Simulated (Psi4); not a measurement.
# PBE0/def2-SVPD (core potential, sweep point 2) run of CH2FNOSn (SMILES O=C=[N][SnH2][F])

What is the vertical ionisation energy of CH2FNOSn at PBE0/def2-SVPD (core potential, sweep point 2)? 

The results are computed with Psi4 1.11.

### Step 1. The structure to begin with

CH2FNOSn: 7 atoms, total charge 0, spin state singlet. SMILES: `O=C=[N][SnH2][F]`. The coordinates come from a PBE0-D4/def2-TZVP relaxation. This is one conformer, not always the lowest.

Bond lengths: O1–C2 1.165 Å, C2–N3 1.203 Å, N3–Sn4 2.002 Å, Sn4–F5 1.915 Å, Sn4–H6 1.690 Å, Sn4–H7 1.694 Å. Angles: O1–C2–N3 176.3°, C2–N3–Sn4 138.7°, N3–Sn4–F5 104.6°, N3–Sn4–H6 107.3°, N3–Sn4–H7 109.3°, F5–Sn4–H6 107.1°, F5–Sn4–H7 106.4°, H6–Sn4–H7 120.9°.

### Step 2. A single-point energy at PBE0/def2-SVPD (core potential, sweep point 2)

File job.dat:

```
memory 1600 MB

molecule system {
  O     -0.221700    -2.869300    -0.931600
  C     -0.121500    -1.906800    -0.283800
  N     -0.020900    -0.958200     0.449400
  Sn     0.157400     1.031600     0.318500
  F     -0.877100     1.510000    -1.220100
  H     -0.618600     1.696100     1.665200
  H      1.763800     1.428500    -0.043200
  symmetry c1
}

set globals {
  puream true
  scf_type pk
  dft_radial_points 99
  dft_spherical_points 590
}

energy_value = energy('pbe0/def2-SVPD')
print_variables()
```

On the command line:

```sh
$ psi4 -n 1 job.dat job.out
```

job.out:

```text
[...]
    !!!  WARNING: ECP capability is in beta. Please check occupations closely.  !!!
[...]
  Running in c1 symmetry.
[...]
  Nuclear repulsion =  244.264027025863868
[...]
  Multiplicity = 1
[...]
  Nalpha       = 27
  Nbeta        = 27
[...]
    Number of basis functions: 134
[...]
   @RKS iter   1:  -482.63078358498524   -1.18856e+00   6.89707e-03 ADIIS/DIIS
[...]
   @RKS iter   9:  -482.99350104997666   -1.78680e-07   8.67737e-07 DIIS
[...]
    Orbital Energies [Eh]
    ---------------------
    Doubly Occupied:
       1A    -24.748651     2A    -19.266627     3A    -14.418971
       4A    -10.377614     5A     -5.207472     6A     -3.542891
       7A     -3.540951     8A     -3.537691     9A     -1.178739
      10A     -1.132044    11A     -1.112336    12A     -1.105034
      13A     -1.103558    14A     -1.102330    15A     -1.078204
      16A     -0.949884    17A     -0.610106    18A     -0.528225
      19A     -0.488859    20A     -0.487285    21A     -0.479827
      22A     -0.431338    23A     -0.430009    24A     -0.406550
      25A     -0.376995    26A     -0.332635    27A     -0.321106
[...]
  @RKS Final Energy:  -482.99350104997666
   => Energetics <=
    Nuclear Repulsion Energy =            244.2640270258638679
    One-Electron Energy =               -1231.0837473129090540
    Two-Electron Energy =                 541.7557553358283258
    DFT Exchange-Correlation Energy =     -37.9295360987598542
    Empirical Dispersion Energy =           0.0000000000000000
    VV10 Nonlocal Energy =                  0.0000000000000000
    Total Energy =                       -482.9935010499766577
[...]
 Multipole Moments:
 ------------------------------------------------------------------------------------
     Multipole            Electronic (a.u.)      Nuclear  (a.u.)        Total (a.u.)
 ------------------------------------------------------------------------------------
 L = 1.  Multiply by 2.5417464519 to convert [e a0] to [Debye]
 Dipole X            :         10.8514388          -10.1364925            0.7149463
 Dipole Y            :         45.0633687          -44.1110157            0.9523531
 Dipole Z            :         19.4218393          -18.3843947            1.0374445
 Magnitude           :                                                    1.5793719
[...]
```

It took 35 s on 1 thread of Intel Xeon Platinum 8259CL at 2.50GHz (Skylake/Cascade Lake), shared host; peak memory 0.96 GiB.

### Step 3. The doublet cation

File input.dat:

```
memory 1600 MB

molecule {
  1 2
  O     -0.221700    -2.869300    -0.931600
  C     -0.121500    -1.906800    -0.283800
  N     -0.020900    -0.958200     0.449400
  Sn     0.157400     1.031600     0.318500
  F     -0.877100     1.510000    -1.220100
  H     -0.618600     1.696100     1.665200
  H      1.763800     1.428500    -0.043200
  units angstrom
  symmetry c1
}

set basis def2-SVPD
set reference uks
set puream true
set scf_type pk
set dft_radial_points 99
set dft_spherical_points 590
set maxiter 100

e_tot, wfn = energy('pbe0', return_wfn=True)
print_variables()
```

On the command line:

```sh
$ psi4 input.dat output.dat -n 1
```

output.dat:

```text
[...]
    !!!  WARNING: ECP capability is in beta. Please check occupations closely.  !!!
[...]
  Running in c1 symmetry.
[...]
  Nuclear repulsion =  244.264027025863868
[...]
  Multiplicity = 2
[...]
  Nalpha       = 27
  Nbeta        = 26
[...]
    Number of basis functions: 134
[...]
   @UKS iter   1:  -482.32796342125522   -8.85742e-01   5.75331e-03 ADIIS/DIIS
[...]
   @UKS iter  15:  -482.59280479895176   -8.33992e-07   9.32336e-07 DIIS
[...]
   @S^2 Observed:                7.693199795E-01
[...]
    Orbital Energies [Eh]
    ---------------------
    Alpha Occupied:
       1A    -24.930561     2A    -19.568065     3A    -14.726131
       4A    -10.646567     5A     -5.416091     6A     -3.752591
       7A     -3.748351     8A     -3.746074     9A     -1.415393
      10A     -1.367681    11A     -1.326487    12A     -1.314782
      13A     -1.312119    14A     -1.309203    15A     -1.276281
      16A     -1.243884    17A     -0.856544    18A     -0.793012
      19A     -0.774719    20A     -0.751967    21A     -0.705166
      22A     -0.647883    23A     -0.623502    24A     -0.609681
      25A     -0.601856    26A     -0.585296    27A     -0.564797
    Alpha Virtual:
[...]
  @UKS Final Energy:  -482.59280479895176
   => Energetics <=
    Nuclear Repulsion Energy =            244.2640270258638679
    One-Electron Energy =               -1218.6749816317417299
    Two-Electron Energy =                 529.4745564139303724
    DFT Exchange-Correlation Energy =     -37.6564066070043566
    Empirical Dispersion Energy =           0.0000000000000000
    VV10 Nonlocal Energy =                  0.0000000000000000
    Total Energy =                       -482.5928047989517609
[...]
 Multipole Moments:
 ------------------------------------------------------------------------------------
     Multipole            Electronic (a.u.)      Nuclear  (a.u.)        Total (a.u.)
 ------------------------------------------------------------------------------------
 L = 1.  Multiply by 2.5417464519 to convert [e a0] to [Debye]
 Dipole X            :         10.9367982          -10.1364925            0.8003056
 Dipole Y            :         43.0737746          -44.1110157           -1.0372410
 Dipole Z            :         19.3435028          -18.3843947            0.9591081
 Magnitude           :                                                    1.6236522
[...]
```

It took 69 s on 1 thread of Intel Xeon Platinum 8259CL at 2.50GHz (Skylake/Cascade Lake), shared host; peak memory 0.96 GiB.

### Step 4. What came out

Level: PBE0/def2-SVPD (core potential, sweep point 2).

| quantity | value |
| --- | --- |
| singlet CH2FNOSn: total energy | -482.99350 Eh |
| singlet CH2FNOSn: dipole moment | 4.01 D |
| singlet CH2FNOSn: HOMO energy | -8.74 eV |
| singlet CH2FNOSn: LUMO energy | -1.14 eV |
| singlet CH2FNOSn: HOMO–LUMO gap | 7.60 eV |
| doublet cation: total energy | -482.59280 Eh |
| doublet cation: HOMO energy (highest over α and β) | -15.14 eV |
| doublet cation: LUMO energy (lowest over α and β) | -13.03 eV |
| doublet cation: ⟨S²⟩ | 0.769 |
| vertical ionisation energy (to the doublet cation) | 10.904 eV |

**Reading.** Removing an electron at fixed nuclei costs 10.90 eV (1052 kJ/mol). The negative HOMO energy of the first species, 8.74 eV, lies 2.17 eV below that difference.
